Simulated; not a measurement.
# GaAs: one candidate of a structure search, part 2 of 3

The task: take a trial cell of GaAs to zero force and stress.

DFT PBE+D3(BJ), scalar-relativistic, plane waves, PAW. Earlier steps stand in the parts before.

## Step 3: Coarse relaxation

The input, input.yaml:

```yaml
crystal:
  lattice:
    - [4.24980426, 0.0, 0.0]
    - [-2.12490213, 3.68043919, 0.0]
    - [0.0, 0.0, 18.0]
  atoms:
    - { symbol: Ga, position: [0.33333333, 0.66666667, 0.395] }
    - { symbol: Ga, position: [0.66666667, 0.33333333, 0.605] }
    - { symbol: As, position: [0.0, 0.0, 0.395] }
    - { symbol: As, position: [0.33333333, 0.66666667, 0.605] }
  periodic: [true, true, false]
basis:
  ecutwfc: 420
kpoints:
  mp_grid: { grid: [6, 6, 1] }
hamiltonian:
  xc: pbe
  dispersion: d3bj
scf:
  occupations: { method: gaussian, width: 0.1 }
  lower_state_search: "off"
output:
  forces: true
  stress: true
  eigenvalues: true
relax:
  adjacent_minimum: "off"
  f_tol: 0.04
  max_steps: 70
  cell: { stress_2d_tol: 0.16 }
```

On the command line:

```bash
$ dft run input.yaml --threads 1 --pin off --max-ram 2560MiB --backend cpu --events-out ev --progress --plain --runs-dir out
```

Standard output:

```text
Warning: crystal.periodic: the lattice vector that does not repeat stood 0.000° off the slab's normal, 18.000 Å along it as the deck builds it. The run solves the slab on a vector along the normal, 31.360 Å long, with every atom where it was (on the deck's vector they left 14.22 Å outside them, and the widest stretch free of ions among them is 3.78 Å). A fractional position that the run reports is one of the run's cell, which starts as this one, and not of the deck's: it goes into a deck with that cell's vectors. The slab on that cell runs as it stands in a deck that lists each atom with its symbol and moment, types crystal.periodic and leaves out crystal.checkpoint, crystal.saddle_side, crystal.structure_sha256, crystal.space_group, crystal.setting, crystal.reduce_to_primitive, crystal.supercell, crystal.defects and each atom's wyckoff. Where those keys changed the vectors of the plane, lay the indices of each lattice_plane and lattice_line anew on these rows. Along the normal they count this vector already. An outside_sphere can name other atoms there (type this run's as sites). In the order of the run's atom list the slab is: crystal.lattice: [[4.24980426, 0.0, 0.0], [-2.12490213, 3.68043919, 0.0], [0.0, -0.0, 31.36]]; position: [0.33333333, 0.66666667, 0.22672193877551022]; position: [0.6666666699999999, 0.33333333, 0.3472576530612245]; position: [0.0, 0.0, 0.22672193877551022]; position: [0.33333333, 0.66666667, 0.3472576530612245];
Warning: the atoms were moved onto the symmetric positions of the space group found under crystal.symmetry.tolerance 1.0e-5 (fractional; no operation is sought that the atoms, as they stand in a round, miss by more than twice it, and no atom is moved by as much as it), and the run uses the moved positions. Before a round's move an operation carried an atom to 5.31e-8 Å from where it should land, the largest such distance. Atom 0 (counting from 0) moved farthest, by 2.45e-8 Å; the longest move in fractions of the cell, of whichever atom, is 4.7e-4 of the tolerance, in 1 round. To run the atoms as typed, lower crystal.symmetry.tolerance until the operations that they miss are no longer found, or set crystal.symmetry.detect: false (a key that needs symmetry detection or time reversal refuses this as the deck is read). The cell that the run holds for the slab and the positions used, fractions of it, in the order of the run's atom list, to be typed as slab_cell_height_set says: crystal.lattice: [[4.24980468708257, 0.0, 0.0], [-2.124902343541285, 3.6804388201356826, 0.0], [0.0, 0.0, 31.36]]; position: [0.3333333333333333, 0.6666666666666666, 0.22672193877551022]; position: [0.6666666666666667, 0.33333333333333326, 0.3472576530612245]; position: [1.0339757656912846e-25, -6.476300983873252e-17, 0.22672193877551022]; position: [0.3333333333333333, 0.6666666666666666, 0.3472576530612245]; The lattice was moved too: crystal.lattice misses the space group found at crystal.symmetry.tolerance 1.0e-5 in a digit that the deck types, which is why this is a warning: making the lattice exact moves one of its numbers by a whole unit of that number's last typed decimal, or more. The operation that it misses by the most changes a squared length by the fraction 3.48e-7. The run uses the lattice that is a stretch of the typed one, with no rotation, onto the one that keeps every operation to a double's rounding (on a very oblique basis the stretch itself rounds by more); the deck's lattice vector that moved farthest moved by 4.27e-7 Å. To run the lattice as typed, set crystal.symmetry.tolerance under 3.48e-7, the least fraction by which an operation that the lattice misses changes a squared length (the same key also sets how far an atom may lie from its image, so lowering it can lose operations that the atoms keep only within it), or set crystal.symmetry.detect: false, as for the atoms. crystal.lattice made exact, in Å and degrees: [[4.24980468708257, 0.0, 0.0], [-2.124902343541285, 3.6804388201356826, 0.0], [0.0, 0.0, 31.36]]. It is of the cell that the run set for the slab: pasted over the deck's crystal.lattice together with the atoms' positions on it (this notice's atoms.positions_frac where the atoms moved, else slab_cell_height_set's deck.positions_frac) it runs the same cell (given as lengths and angles, that cell in the form's own orientation, a rigid turn of the misfit's size from the one run here, for which a checkpoint.post_process_only pass over this run's state can be refused: where this run relaxes nothing, give such a pass this deck's own crystal.lattice, as typed; behind a relaxation, as crystal.lattice, the state's own cell, identity.cell in its checkpoint.json), and a matrix so pasted ends this notice, except on a very skew basis of the lattice, where the rounding of the pasted numbers themselves can read as a misfit: the cell is then moved again, and that move is told again. The lattice as run is in this notice's lattice.as_run_ang field (Run.prep()["deck_notices"] in Python, the deck_notice line of an events file, deck_notices of dft run --dry-run=json, or deck_notices in record.json in the deck's checkpoint.write directory).
Warning: RAYON_NUM_THREADS=1 ignored (pool sized by the plan → 1); use --threads N
crystal.periodic: the lattice vector that does not repeat stood 0.000° off the slab's normal, 18.000 Å along it as the deck builds it. The run solves the slab on a vector along the normal, 31.360 Å long, with every atom where it was (on the deck's vector they left 14.22 Å outside them, and the widest stretch free of ions among them is 3.78 Å). A fractional position that the run reports is one of the run's cell, which starts as this one, and not of the deck's: it goes into a deck with that cell's vectors. The slab on that cell runs as it stands in a deck that lists each atom with its symbol and moment, types crystal.periodic and leaves out crystal.checkpoint, crystal.saddle_side, crystal.structure_sha256, crystal.space_group, crystal.setting, crystal.reduce_to_primitive, crystal.supercell, crystal.defects and each atom's wyckoff. Where those keys changed the vectors of the plane, lay the indices of each lattice_plane and lattice_line anew on these rows. Along the normal they count this vector already. An outside_sphere can name other atoms there (type this run's as sites). In the order of the run's atom list the slab is: crystal.lattice: [[4.24980426, 0.0, 0.0], [-2.12490213, 3.68043919, 0.0], [0.0, -0.0, 31.36]]; position: [0.33333333, 0.66666667, 0.22672193877551022]; position: [0.6666666699999999, 0.33333333, 0.3472576530612245]; position: [0.0, 0.0, 0.22672193877551022]; position: [0.33333333, 0.66666667, 0.3472576530612245];
Engine: dft, x86_64-unknown-linux-gnu
Pseudopotentials: kind: paw
Pseudopotential: Ga, paw, valence charge 13, recommended cutoff 420 eV (normal), Ga.paw
Pseudopotential: As, paw, valence charge 15, recommended cutoff 420 eV (normal), As.paw
Functional definition: PBE
  parameter kappa = 0.804
  parameter beta = 0.06672455060314922
  exchange = pbe_x(kappa = kappa, mu = beta*pi^2/3)
  correlation = pbe_c(beta = beta)
Crystal: 4 atoms, lattice volume = 490.506 Å³
Basis set: ecut = 420 eV, 9531 PW (Γ), exchange–correlation on 60×60×432 points (8 copies of the dense FFT grid, shifted against one another)
Bands: 34, of which v1, the nominal top of the filled ones, is band 28 counted from 1 (27 counted from 0)
Symmetry: 6 space group operations
Space group: P3m1 (ITA 156), of the structure as read, at distance tolerance 7.9e-5 Å
k-points: 7 of 36 (time reversal used)
Non-local potential: Ga, projectors of the file, l = 0: 2, l = 1: 2, l = 2: 3, l = 3: 1
Non-local potential: As, projectors of the file, l = 0: 2, l = 1: 2, l = 2: 3, l = 3: 1
PAW form: soft (Blöchl's): semilocal exchange-correlation on the pseudo side does not see the compensation charge
PAW one-centre angular grid: Ga, 590 points (default); XC on 64 Gauss nodes
PAW one-centre angular grid: As, 590 points (default); XC on 64 Gauss nodes
Initial density: superposition of atomic densities (neutral atoms: chi_scale 0, normalization atom), corrected by the library's trained network
Initial wavefunctions: pseudopotential atomic-orbital guess
Functional: x = pbe(κ = 0.804, μ = 0.2195149727645171), c = pbe(β = 0.06672455060314922)
SCF iter   1: F=—  HF=-17278.476295 eV  |F-HF|=—  |Δ(HF+E_count)|=         —  Δρ=1.46e-3  dr2=3.56e-2  ethr=1.77e-3  ⟨swp⟩=9.1  Hψ=1154  notcnv=0
preconditioner: auto → LDOS  [insulator: Δε(μ)=1.096 eV  Ē_g=13.837 eV  σ=0.100 eV  W_gap=0.85  n_scr=72 (ndim 8)  ℏωp=10.1 eV  f_vac=0.745  D(μ)=2.49/eV (n_scr^D=8)  ε∞_Penn≈1.5  β→1.0]
SCF iter   2: F=—  HF=-17278.468082 eV  |F-HF|=—  |Δ(HF+E_count)|=   8.21e-3  Δρ=6.94e-4  dr2=6.38e-3  ethr=6.36e-5  ⟨swp⟩=3.0  Hψ=474  notcnv=0  defer=11
SCF iter   3: F=—  HF=-17278.467939 eV  |F-HF|=—  |Δ(HF+E_count)|=   1.42e-4  Δρ=3.68e-4  dr2=3.81e-3  ethr=1.14e-5  ⟨swp⟩=2.4  Hψ=366  notcnv=0  defer=11
SCF iter   4: F=—  HF=-17278.467484 eV  |F-HF|=—  |Δ(HF+E_count)|=   4.56e-4  Δρ=2.05e-4  dr2=1.34e-3  ethr=6.80e-6  ⟨swp⟩=2.1  Hψ=356  notcnv=0  defer=11
SCF iter   5: F=—  HF=-17278.467293 eV  |F-HF|=—  |Δ(HF+E_count)|=   1.90e-4  Δρ=1.23e-4  dr2=3.25e-4  ethr=2.40e-6  ⟨swp⟩=2.0  Hψ=358  notcnv=0  defer=11
SCF iter   6: F=—  HF=-17278.467236 eV  |F-HF|=—  |Δ(HF+E_count)|=   5.77e-5  Δρ=6.11e-5  dr2=6.79e-5  ethr=5.79e-7  ⟨swp⟩=2.6  Hψ=378  notcnv=0  defer=11
SCF iter   7: F=—  HF=-17278.467191 eV  |F-HF|=—  |Δ(HF+E_count)|=   4.42e-5  Δρ=2.90e-5  dr2=6.71e-6  ethr=1.21e-7  ⟨swp⟩=2.4  Hψ=363  notcnv=0  defer=11
SCF iter   8: F=—  HF=-17278.467192 eV  |F-HF|=—  |Δ(HF+E_count)|=   2.74e-7  Δρ=1.25e-5  dr2=8.55e-7  ethr=1.20e-8  ⟨swp⟩=2.7  Hψ=374  notcnv=0  defer=10
SCF iter   9: F=—  HF=-17278.467192 eV  |F-HF|=—  |Δ(HF+E_count)|=   4.20e-7  Δρ=5.06e-6  dr2=1.51e-7  ethr=1.53e-9  ⟨swp⟩=3.0  Hψ=472  notcnv=0  defer=10
SCF iter  10: F=-17278.467192 eV  HF=-17278.467192 eV  |F-HF|=2.78e-8  |Δ(HF+E_count)|=   3.81e-7  Δρ=1.25e-6  dr2=1.15e-8  ethr=1.79e-10  ⟨swp⟩=15.1  Hψ=1196  notcnv=0
SCF 1 converged in 10 iterations: F = -17278.467192 eV  dr2 = 1.15e-8
relax step   1: F+E_penalty+E_count = -17278.46719243 eV  Δ(F+E_penalty+E_count) = +0.000e0 eV  max|allowed force component| = 1.932e-1 eV/Å  Δτ_max = 0.0000 Å  P = -4.536 N/m  Ω = 490.506 Å³  fix = [c, alpha, beta]  reactions: c -0.000 N/m  (10 SCF iters, dr2 threshold 1.00e-7 eV, accepted)
[... from here on, the SCF cycles and remarks between the steps are left out ...]
relax step   2: F+E_penalty+E_count = -17278.65256496 eV  Δ(F+E_penalty+E_count) = -1.854e-1 eV  max|allowed force component| = 2.714e-1 eV/Å  Δτ_max = 0.1920 Å  P = -1.781 N/m  Ω = 470.819 Å³  energy of the carried Pulay correction = +7.461e-4 eV  fix = [c, alpha, beta]  reactions: c -0.000 N/m  (11 SCF iters, dr2 threshold 4.00e-7 eV, accepted)
relax step   3: F+E_penalty+E_count = -17278.86823265 eV  Δ(F+E_penalty+E_count) = -2.157e-1 eV  max|allowed force component| = 6.574e-1 eV/Å  Δτ_max = 0.1944 Å  P = -0.532 N/m  Ω = 458.577 Å³  energy of the carried Pulay correction = +1.226e-3 eV  fix = [c, alpha, beta]  reactions: c -0.000 N/m  (8 SCF iters, dr2 threshold 4.00e-7 eV, accepted)
relax step   4: F+E_penalty+E_count = -17279.11277908 eV  Δ(F+E_penalty+E_count) = -2.445e-1 eV  max|allowed force component| = 2.572e-1 eV/Å  Δτ_max = 0.1948 Å  P = -0.308 N/m  Ω = 449.968 Å³  energy of the carried Pulay correction = +1.570e-3 eV  fix = [c, alpha, beta]  reactions: c -0.000 N/m  (9 SCF iters, dr2 threshold 4.00e-7 eV, accepted)
relax step   5: F+E_penalty+E_count = -17279.10908637 eV  Δ(F+E_penalty+E_count) = +3.693e-3 eV  max|allowed force component| = 4.818e-1 eV/Å  Δτ_max = 0.1925 Å  P = -1.067 N/m  Ω = 444.177 Å³  energy of the carried Pulay correction = +1.806e-3 eV  fix = [c, alpha, beta]  (8 SCF iters, dr2 threshold 4.00e-7 eV, rejected (line search))
relax step   6: F+E_penalty+E_count = -17279.13830222 eV  Δ(F+E_penalty+E_count) = -2.552e-2 eV  max|allowed force component| = 1.946e-1 eV/Å  Δτ_max = 0.0963 Å  P = -0.275 N/m  Ω = 445.285 Å³  energy of the carried Pulay correction = +1.761e-3 eV  fix = [c, alpha, beta]  reactions: c -0.000 N/m  (10 SCF iters, accepted)
relax step   7: F+E_penalty+E_count = -17279.13140242 eV  Δ(F+E_penalty+E_count) = +6.900e-3 eV  max|allowed force component| = 3.976e-1 eV/Å  Δτ_max = 0.0972 Å  P = +0.026 N/m  Ω = 439.379 Å³  energy of the carried Pulay correction = +2.003e-3 eV  fix = [c, alpha, beta]  (9 SCF iters, dr2 threshold 4.00e-7 eV, rejected (line search))
relax step   8: F+E_penalty+E_count = -17279.14596233 eV  Δ(F+E_penalty+E_count) = -7.660e-3 eV  max|allowed force component| = 4.696e-2 eV/Å  Δτ_max = 0.0467 Å  P = +0.100 N/m  Ω = 440.136 Å³  energy of the carried Pulay correction = +1.972e-3 eV  fix = [c, alpha, beta]  reactions: c +0.000 N/m  (11 SCF iters, accepted)
relax step   9: F+E_penalty+E_count = -17279.14650506 eV  Δ(F+E_penalty+E_count) = -5.427e-4 eV  max|allowed force component| = 1.381e-2 eV/Å  Δτ_max = 0.0136 Å  P = -0.081 N/m  Ω = 441.927 Å³  energy of the carried Pulay correction = +1.898e-3 eV  fix = [c, alpha, beta]  reactions: c -0.000 N/m  (7 SCF iters, dr2 threshold 1.38e-7 eV, accepted)
relax step  10: F+E_penalty+E_count = -17279.14473467 eV  Δ(F+E_penalty+E_count) = +1.770e-3 eV  max|allowed force component| = 1.388e-2 eV/Å  Δτ_max = 0.0000 Å  P = -0.085 N/m  Ω = 441.927 Å³  fix = [c, alpha, beta]  reactions: c -0.000 N/m  stress off target by 8.50e-2 N/m on what of the cell is left free  SCF on the basis re-selected at this cell (its energy is not comparable with the rows above)  (8 SCF iters)
basis re-selected at this cell: Δ(F+E_penalty+E_count) = +1.770e-3 eV, ΔP = -0.004 N/m vs the last step (what re-selecting the basis moved, of the pressure what is left beyond the Pulay correction that the steps carried, after the strain that the cell walked since its last selection, with what the two solves' SCF thresholds leave and, on support functions, any second-order correction that the steps lacked; it is no measure of the basis error at this ecutwfc). The dense FFT grid was sized anew with the basis: this SCF ran on 27×27×216 points, the steps before it on 30×30×216, so part of this shift can come from that change (see relax.cell in the input reference). This SCF's stress stands 8.50e-2 N/m from its target on what of the cell is left free (relax.cell.stress_2d_tol is 1.60e-1 N/m) and its largest allowed force component is 1.39e-2 eV/Å (relax.f_tol is 4.00e-2 eV/Å): within both
SCF converged after 8 iterations
Free energy (F): -17279.144735 eV
Harris-Foulkes:  -17279.144735 eV  (|F-HF|=8.73e-11)
Internal energy: -17279.144598 eV  (E = F + TS)
E sigma→0 (E₀):  -17279.144666 eV
Entropy (-TS):   -0.000137 eV (-0.034 meV/atom)
Fermi energy:    -4.393054 eV
--- Per-component energies (eV) ---
  E_band       = -1337.700610
  E_kinetic    = 435.097966
  E_local      = -124873.010807  (includes V_loc(G=0)·N_el)
  E_nonlocal   = -493.735279
  E_hartree    = 62110.059511
  E_xc         = -295.210877
  E_vxc        = -272.279304  (∫ρ·V_xc dr)
  E_paw        = -7645.394710  (= ΣΔE_a)
  E_vpaw       = -353.891802  (= ΣTr[D̂ρ^β])
  E_aug_tail   = -0.000238  (compensation charges beyond the density's cutoff)
  E_ewald      = 53483.885904
  E_disp       = -0.836068  (pairwise vdW)
  E_smearing   = -0.000137  (= −TS)
  E_closure    = -0.000000  (closes the sum)
  Σ components = -17279.144735   (vs F -17279.144735, Δ=0.00e0)
--- Forces (eV/Å), atoms counted from 1 ---
  atom   1  Ga    -0.00000000    -0.00000000    -0.00524397
  atom   2  Ga    -0.00000000    -0.00000000    -0.00425192
  atom   3  As     0.00000000     0.00000000     0.01387697
  atom   4  As     0.00000000     0.00000000    -0.00438182
  max |Σ_I F_I| component: 7.56e-7 eV/Å
--- 2D stress c σ (N/m, compression-positive) ---
       -0.084983       0.000000      -0.000000
        0.000000      -0.084983      -0.000000
       -0.000000      -0.000000      -0.000000
  P = ½ c Tr σ = -0.0850 N/m
--- Band table (eV; the first three rows and the last of 7) ---
  k-point 0: bands = ["-40.3895", "-40.3811", "-40.3811", "-40.3732", "-40.3732", "-39.0865", "-39.0865", "-39.0654", "-39.0654", "-39.0645", "-20.1161", "-20.0278", "-20.0278", "-19.9641", "-19.9641", "-19.0087", "-18.9123", "-18.9123", "-18.8548", "-18.8548", "-17.0741", "-15.6014", "-9.4397", "-6.4889", "-5.9428", "-5.9428", "-4.5880", "-4.5880", "-4.2136", "-3.4568", "-2.4286 (-2.4286°)", "-0.8702", "-0.7624", "-0.7624"]
[... 3 lines left out ...]
  ° read free of the cell's end (the report's vacuum.weakly_bound_levels)
--- Relaxed structure (9 steps of the walk, 7 accepted, 1 SCFs on fresh bases) ---
  F+E_penalty+E_count = -17279.14473467 eV   max|allowed force component| = 1.388e-2 eV/Å   (the final SCF, on the basis selected at the relaxed cell)
  cell:  # Å, volume = 441.9266 Å³
    - [4.033868393528335, -7.991248165204259e-18, -6.894242166330226e-80]
    - [-2.0169341967641676, 3.4934325043186614, -6.540145079852306e-80]
    - [-5.0873734266723786e-79, -8.509872930333885e-79, 31.36]
  atoms:
    - { symbol: Ga, position: [0.33333333333333337, 0.6666666666666667, 0.24425926791051805] }
    - { symbol: Ga, position: [0.6666666666666667, 0.3333333333333333, 0.3511192640844626] }
    - { symbol: As, position: [-3.625699916534622e-18, -6.476300983873253e-17, 0.2222963143403511] }
    - { symbol: As, position: [0.33333333333333337, 0.6666666666666667, 0.3302843373381377] }
```

Run time: 4.1 min. Hardware: 1 thread of Intel Xeon at 2.50GHz (Skylake/Cascade Lake), shared host; peak memory 0.62 GiB.

Step by step:

```
step  energy from step 1 (eV/cell)  largest force component (eV/Å)  area (Å²)
   1                        0.0000                          0.1932     15.641
   2                       -0.1854                          0.2714     15.013
   3                       -0.4010                          0.6574     14.623
   4                       -0.6456                          0.2572     14.348
   5                       -0.6419                          0.4818     14.164
   6                       -0.6711                          0.1946     14.199
   7                       -0.6642                          0.3976     14.011
   8                       -0.6788                          0.0470     14.035
   9                       -0.6793                          0.0138     14.092
  10                       -0.6775                          0.0139     14.092
```

Step 1 is the start. The plane-wave basis is chosen anew at step 10, where the geometry repeats and the energy can jump. Not accepted: steps 5, 7. The program itself set the box along c to 31.4 Å, to cut off the images.

|  | before | after |
| --- | --- | --- |
| a (Å) | 4.250 | 4.034 |
| b (Å) | 4.250 | 4.034 |
| γ (°) | 120.0 | 120.0 |
| area (Å²/atom) | 3.91 | 3.52 |
| thickness between outermost nuclei (Å) | 3.78 | 4.04 |
| shortest distance (Å) | 2.454 | 2.419 |
| layer group | p3m1 (No. 69) | p3m1 (No. 69) |

(Part 2 of 3 ends here.)
